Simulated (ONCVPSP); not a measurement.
# Pseudopotential generation for Ge: ONCV, LDA (Perdew-Wang 92)

Aim: build the potential from the settings below, then test how well it stands in for the atom: other configurations, scattering, ghost states and the plane-wave cutoff that it needs.

Method: ONCVPSP 4.0.1.1 (patched build), LDA (Perdew-Wang 92), scalar-relativistic.

**1. The atom and the settings**

Typed settings, in words:

| Quantity | Value |
| --- | --- |
| element | germanium (Ge, Z = 32) |
| type | optimised norm-conserving Vanderbilt (ONCV) |
| frozen core | [Ar] 3d10 |
| valence charge | 4 |
| reference configuration | 4s2 4p1 (charge +1) |
| partial waves | 4s: rc 1.25 bohr, ncon 3, nbas 6, qcut 4.5 1/bohr, local; 4p: rc 1.50 bohr, ncon 4, nbas 9, qcut 6 1/bohr, 2 projectors, debl 2 Ha |
| local potential | the s channel |
| core correction | Teter function, fcfact 3, rcfact 1.8 |

The outer shells as boxes (Hund's rule for the drawing; the calculation is spin-unpolarised):

```
[Ar] core
3d [↑↓][↑↓][↑↓][↑↓][↑↓]
4s [↑↓]
4p [↑ ][  ][  ]
```

The nodes and maxima of the atom's own shells, from an earlier all-electron run, set the scale for the radii.

All-electron outer shells of the reference configuration (LDA (PZ), scalar-relativistic, ld1.x):

```tsv
shell	level (eV)	outermost node (bohr)	outermost maximum (bohr)
3p	-124.46	0.23	0.54
3d	-38.61	–	0.50
4s	-20.15	0.77	1.71
4p	-11.48	0.82	2.08
```

**2. Generation**

Input file Ge.dat:

```
# ATOM AND REFERENCE CONFIGURATION
# atsym  z   nc   nv     iexc    psfile
  Ge 32.00    6    2  -001012      upf
#
#   n    l    f
    1    0    2.00
    2    0    2.00
    2    1    6.00
    3    0    2.00
    3    1    6.00
    3    2   10.00
    4    0    2.00
    4    1    1.00
#
# PSEUDOPOTENTIAL AND OPTIMIZATION
# lmax
    1
#
#   l,   rc,      ep,       ncon, nbas, qcut
    0    1.25    0.00    3    6    4.50
    1    1.50    0.00    4    9    6.00
#
# LOCAL POTENTIAL
# lloc, lpopt,  rc(5),   dvloc0
    0    5    1.25    0.00
#
# VANDERBILT-KLEINMAN-BYLANDER PROJECTORs
# l, nproj, debl
    0    0    3.60
    1    2    2.00
#
# MODEL CORE CHARGE
# icmod, fcfact, rcfact
    3    3.00    1.80
#
# LOG DERIVATIVE ANALYSIS
# epsh1, epsh2, depsh
   -2.00    5.00    0.02
#
# OUTPUT GRID
# rlmax, drl
    6.00    0.01
#
# TEST CONFIGURATIONS
# ncnf
    4
# nvcnf
#   n    l    f
    2
    4    0    2.00
    4    1    2.00
#
    2
    4    0    2.00
    4    1    0.00
#
    2
    4    0    1.00
    4    1    0.00
#
    2
    4    0    0.00
    4    1    4.00
#
```

Run with:

```console
$ oncvpsp.x < Ge.dat > Ge.out
```

Output in Ge.out (without the consistency checks and plot data):

```text
ONCVPSP  (Optimized Norm-Conservinng Vanderbilt PSeudopotential)
scalar-relativistic version 4.0.1.1, modified

#   n    l    f        energy (Ha)
    1    0    2.00    -4.0241701E+02
    2    0    2.00    -5.0660247E+01
    2    1    6.00    -4.4362084E+01
    3    0    2.00    -6.4980371E+00
    3    1    6.00    -4.5740750E+00
    3    2   10.00    -1.4191344E+00
    4    0    2.00    -7.4021131E-01
    4    1    1.00    -4.2146137E-01

Reference configufation results
  iterations    26
  all-electron total energy (Ha)   -2.09561905D+03

Begin loop to  construct optimized pseudo wave functions
and semi-local pseudopoentials for all angular momenta

Calculating optimized projector #   1

 for l=   0

    Fraction of norm inside rc  0.120664
    Optimizing pswf for qcut=   4.50 a_B^-1,  ecut=  10.14 Ha
    Residual kinetic energy error=  8.52D-03 Ha

    Energy error per electron        Cutoff
         Ha          eV             Ha
         0.01000     0.27211        7.02
         0.00100     0.02721       59.54
         0.00010     0.00272       75.49

   Wellstate for l =  1  n =  5
     eigenvalue =   1.5785
     asymptotic potential =   2.0785
     half-point radius =  2.6141

Calculating optimized projector #   1

 for l=   1

    Fraction of norm inside rc  0.119502
    Optimizing pswf for qcut=   5.99 a_B^-1,  ecut=  17.97 Ha
    Residual kinetic energy error=  3.70D-04 Ha

    Energy error per electron        Cutoff
         Ha          eV             Ha
         0.01000     0.27211        2.17
         0.00100     0.02721        8.28
         0.00010     0.00272       77.50
         0.00001     0.00027      123.54

Calculating optimized projector #   2

 for l=   1

    Fraction of norm inside rc  0.147809
    Optimizing pswf for qcut=   5.99 a_B^-1,  ecut=  17.97 Ha
    Residual kinetic energy error=  1.30D-02 Ha

    Energy error per electron        Cutoff
         Ha          eV             Ha
         0.01000     0.27211       19.19
         0.00100     0.02721       94.84
         0.00010     0.00272      154.50
         0.00001     0.00027      196.23

Construct Vanderbilt / Kleinmman-Bylander projectors

B matrix Hermiticity error, ll=   1
   1   2    1.0537E-04

  Orthonormal projector coefficients  1.2277E+02 -1.6372E+01

Model core correction analysis
  based on d2Exc/dn_idn_j

d2excae - all-electron derivatives

   -3.349775D-02   -2.970308D-02
   -2.969911D-02   -3.273665D-02

d2excps - pseudofunction derivatives with no core correction

   -4.979473D-02   -3.893104D-02
   -3.893355D-02   -3.832444D-02

rms 2nd derivative error    1.080793E-02

rmatch, rhocmatch    1.5295    0.6612

Teter function model core charge with specified parameters

d2excps - pseudofunction derivatives with core correction

   -3.049660D-02   -2.564257D-02
   -2.563984D-02   -2.776118D-02

rms 2nd derivative error    4.084350E-03

Pseudoatom total energy   -3.642705

Diagnostic tests using Vanderbilt-Kleinman-Bylander pseudopotentials
  1 or more projectors used as specified by nproj input data

   l    rcore       rmatch      e in        delta e   norm test  slope test

   0   1.2554737   1.2935926  -0.7402113  -0.0000329   0.9999521   1.0000946

   1   1.5022667   1.5478788  -0.4214614   0.0000046   1.0000269   1.0000210
run_diag: lschvkbbe ERROR   2   2   1  60  1.57853863E+00  1.37068477E+00
   1   1.5022667   1.5478788   1.5785386  -0.2078539   1.0015860   1.2758050

 Testing for bound ghosts
   n   l    E NL Schr. Eq   E Basis Diag.   E Cutoff

   2   1       -0.421457       -0.377176    173.73

 Testing for highly-localized positive-energy ghosts
       l    <radius>/rc     E Basis Diag.   E Cutoff

       1        0.971104        3.955858    173.73  WARNING - GHOST(+)

       1        0.487070       61.690961    173.73  WARNING - GHOST(+)

       1        0.710988      179.350523    173.73  WARNING - GHOST(+)

Test configuration 0

   n   l     f        eae           eps        diff
   1   0  2.0000 -402.41701054
   2   0  2.0000  -50.66024650
   2   1  6.0000  -44.36208384
   3   0  2.0000   -6.49803710
   3   1  6.0000   -4.57407500
   3   2 10.0000   -1.41913436
   4   0  2.0000   -0.74021131   -0.74024421   -3.29D-05
   4   1  1.0000   -0.42146137   -0.42145679    4.58D-06

    Total energies and differences
      AE_ref= -2.09561905D+03  AE_tst= -2.09561905D+03  dif=  0.00D+00
      PS_ref= -3.64270478D+00  PS_tst= -3.64270478D+00  dif=  3.55D-15
      PSP excitation error= -3.55D-15

Test configuration 1

   n   l     f        eae           eps        diff
   1   0  2.0000 -402.08006791
   2   0  2.0000  -50.32627815
   2   1  6.0000  -44.02771123
   3   0  2.0000   -6.16429471
   3   1  6.0000   -4.24034169
   3   2 10.0000   -1.08628908
   4   0  2.0000   -0.43899520   -0.43684873    2.15D-03
   4   1  2.0000   -0.14871438   -0.14675098    1.96D-03

    Total energies and differences
      AE_ref= -2.09561905D+03  AE_tst= -2.09589946D+03  dif= -2.80D-01
      PS_ref= -3.64270478D+00  PS_tst= -3.92175314D+00  dif= -2.79D-01
      PSP excitation error= -1.36D-03

Test configuration 2

   n   l     f        eae           eps        diff
   1   0  2.0000 -402.82842097
   2   0  2.0000  -51.06508515
   2   1  6.0000  -44.76777488
   3   0  2.0000   -6.90192104
   3   1  6.0000   -4.97785661
   3   2 10.0000   -1.82088312
   4   0  2.0000   -1.08894223   -1.09699749   -8.06D-03

    Total energies and differences
      AE_ref= -2.09561905D+03  AE_tst= -2.09504172D+03  dif=  5.77D-01
      PS_ref= -3.64270478D+00  PS_tst= -3.06181581D+00  dif=  5.81D-01
      PSP excitation error= -3.56D-03

Test configuration 3

   n   l     f        eae           eps        diff
   1   0  2.0000 -403.35892087
   2   0  2.0000  -51.58296644
   2   1  6.0000  -45.28677520
   3   0  2.0000   -7.41979906
   3   1  6.0000   -5.49515852
   3   2 10.0000   -2.33293259
   4   0  1.0000   -1.50292907   -1.52673076   -2.38D-02

    Total energies and differences
      AE_ref= -2.09561905D+03  AE_tst= -2.09374760D+03  dif=  1.87D+00
      PS_ref= -3.64270478D+00  PS_tst= -1.75235711D+00  dif=  1.89D+00
      PSP excitation error= -1.89D-02

Test configuration 4

   n   l     f        eae           eps        diff
   1   0  2.0000 -402.20655364
   2   0  2.0000  -50.44831893
   2   1  6.0000  -44.14956232
   3   0  2.0000   -6.28990397
   3   1  6.0000   -4.36549055
   3   2 10.0000   -1.20805880
   4   1  4.0000   -0.19593250   -0.19418111    1.75D-03

    Total energies and differences
      AE_ref= -2.09561905D+03  AE_tst= -2.09529809D+03  dif=  3.21D-01
      PS_ref= -3.64270478D+00  PS_tst= -3.31925174D+00  dif=  3.23D-01
      PSP excitation error= -2.49D-03
```

Wall time 2.4 s (1 thread of Intel Xeon Platinum 8488C, shared host).

Partial waves on a coarse radial grid (AE all-electron, PS pseudo):

| r (bohr) | 4p AE | 4p PS |
| --- | --- | --- |
| 0.075 | 0.1490 | 0.0024 |
| 0.150 | 0.1412 | 0.0091 |
| 0.225 | -0.0005 | 0.0194 |
| 0.300 | -0.1489 | 0.0330 |
| 0.375 | -0.2470 | 0.0504 |
| 0.450 | -0.2853 | 0.0716 |
| 0.525 | -0.2736 | 0.0964 |
| 0.600 | -0.2269 | 0.1237 |
| 0.675 | -0.1583 | 0.1526 |
| 0.750 | -0.0779 | 0.1835 |
| 0.825 | 0.0071 | 0.2173 |
| 0.900 | 0.0919 | 0.2541 |
| 0.975 | 0.1734 | 0.2928 |
| 1.050 | 0.2497 | 0.3317 |
| 1.125 | 0.3197 | 0.3701 |
| 1.200 | 0.3828 | 0.4088 |
| 1.275 | 0.4389 | 0.4490 |
| 1.350 | 0.4881 | 0.4905 |
| 1.425 | 0.5306 | 0.5308 |
| 1.500 | 0.5668 | 0.5668 |
| 1.575 | 0.5970 | 0.5970 |
| 1.650 | 0.6218 | 0.6217 |
| 1.725 | 0.6414 | 0.6414 |
| 1.800 | 0.6564 | 0.6564 |
| 1.875 | 0.6672 | 0.6672 |
| 1.950 | 0.6742 | 0.6742 |

Densities times 4π (e/bohr³); a dash where the program caps the true core:

| r (bohr) | pseudo valence | true core | model core |
| --- | --- | --- | --- |
| 0.075 | 0.1387 | – | 1.979 |
| 0.225 | 0.1301 | – | 1.942 |
| 0.375 | 0.1561 | – | 1.87 |
| 0.525 | 0.2349 | – | 1.767 |
| 0.675 | 0.3232 | – | 1.639 |
| 0.825 | 0.3819 | – | 1.49 |
| 0.975 | 0.4471 | – | 1.328 |
| 1.125 | 0.5495 | – | 1.16 |
| 1.275 | 0.6454 | 2.232 | 0.9919 |
| 1.425 | 0.6678 | 1.077 | 0.8304 |
| 1.575 | 0.6267 | 0.5376 | 0.6798 |
| 1.725 | 0.5509 | 0.2757 | 0.5437 |
| 1.875 | 0.4636 | 0.1449 | 0.4243 |

**3. Transferability, from the output's test configurations**

Excitation and ionisation energies from 4s2 4p1, with the error of the potential.

| valence configuration | charge | ΔE all-electron (eV) | error AE − PS (meV) |
| --- | --- | --- | --- |
| 4s2 4p2 | 0 | -7.630 | -37 |
| 4s2 4p0 | +2 | 15.710 | -97 |
| 4s1 4p0 | +3 | 50.925 | -514 |
| 4s0 4p4 | 0 | 8.734 | -68 |

**4. Scattering by logarithmic derivatives**

Taken from the files of the generation run. The phase is arctan(r·R′/R) of the radial function R, unwrapped, with energies in Ha. A pole is an energy at which the radial function vanishes at the test radius. The pseudo phase is shifted by a multiple of π to meet the all-electron one at the reference energy. Levels narrower than the energy grid can be missing from the poles. The last column is the largest difference on the grid between −0.5 and +0.5 Ha.

| channel | radius (bohr) | reference (Ha) | poles AE | poles PS | window around the reference with phases within 0.05 rad (Ha) | largest difference near zero (rad) |
| --- | --- | --- | --- | --- | --- | --- |
| s | 1.27 | -0.74 | none | 3.75 | below 0.1 | 0.069 |
| p | 1.52 | -0.42 | 4.49 | 3.62 | below 3.6 | 0.002 |

Phases (rad) along the scan:

| E (Ha) | s AE | s PS | p AE | p PS |
| --- | --- | --- | --- | --- |
| -1.98 | 0.914 | 0.886 | 1.030 | 1.017 |
| -1.62 | 0.807 | 0.788 | 0.928 | 0.920 |
| -1.26 | 0.666 | 0.657 | 0.782 | 0.777 |
| -0.90 | 0.478 | 0.477 | 0.564 | 0.562 |
| -0.54 | 0.236 | 0.234 | 0.240 | 0.240 |
| -0.18 | -0.050 | -0.070 | -0.174 | -0.175 |
| 0.18 | -0.342 | -0.394 | -0.570 | -0.571 |
| 0.54 | -0.597 | -0.681 | -0.860 | -0.861 |
| 0.90 | -0.799 | -0.905 | -1.053 | -1.054 |
| 1.26 | -0.951 | -1.071 | -1.182 | -1.183 |
| 1.62 | -1.065 | -1.194 | -1.274 | -1.274 |
| 1.98 | -1.152 | -1.289 | -1.341 | -1.342 |
| 2.34 | -1.220 | -1.364 | -1.393 | -1.396 |
| 2.70 | -1.275 | -1.427 | -1.435 | -1.442 |
| 3.06 | -1.319 | -1.480 | -1.470 | -1.485 |
| 3.42 | -1.356 | -1.529 | -1.500 | -1.534 |
| 3.78 | -1.388 | -1.574 | -1.526 | -1.616 |
| 4.14 | -1.415 | -1.619 | -1.549 | -2.037 |
| 4.50 | -1.439 | -1.666 | -1.571 | -4.388 |
| 4.86 | -1.460 | -1.718 | -1.593 | -4.554 |

**5. Plane-wave cutoff and ghosts**

Read off the output, the cutoffs (Ha) at which the residual kinetic energy of the hardest occupied pseudo-wave falls to 1 and 0.1 mHa per electron: 60 Ha and 78 Ha.

The program's own ghost test: no bound ghost flagged; GHOST(+) flagged for p at 107.6 eV, p at 1678.7 eV, p at 4880.4 eV.

Cutoff (Ha) at which the first wave of each channel reaches a given error (Ha per electron):

| error | s | p |
| --- | --- | --- |
| 1.0e-02 | 7.0 | 2.2 |
| 3.2e-03 | 32.1 | 3.6 |
| 1.0e-03 | 59.5 | 8.3 |
| 3.2e-04 | 67.6 | 19.9 |
| 1.0e-04 | 75.5 | 77.5 |
| 3.2e-05 | 103.3 | 113.8 |

**6. Results**

| quantity | value |
| --- | --- |
| cutoffs for 1 and 0.1 mHa per electron, occupied waves | 60 Ha and 78 Ha |
| bound ghosts | none found |
| GHOST(+) flags | p at 108 eV, p at 1679 eV (1 near or above the test basis's cutoff) |
| largest test error (AE − PS) | -514 meV, for 4s1 4p0 |
| largest phase difference near zero energy, channels read | 0.069 rad |
| rms error of d²Exc/dn², without and with the model core | 10.81 and 4.08 mHa |

In words: By total energies transferability is poor: the largest error is 514 meV on 50.9 eV, for 4s1 4p0. That test lies far up in energy; among those under 40 eV, nearer to bonding, the largest error is 97 meV. It counts as hard, with 60 Ha needed at the looser tolerance. At the looser tolerance the 4s wave is the slowest; 4p needs 8 Ha. It is free of bound ghosts as far as tested. Near zero energy the largest phase difference among the channels read is 0.07 rad, in the s channel (at the energies tabulated). The program also flags highly localised states, GHOST(+) (p). All of this concerns the isolated atom, not yet a solid.
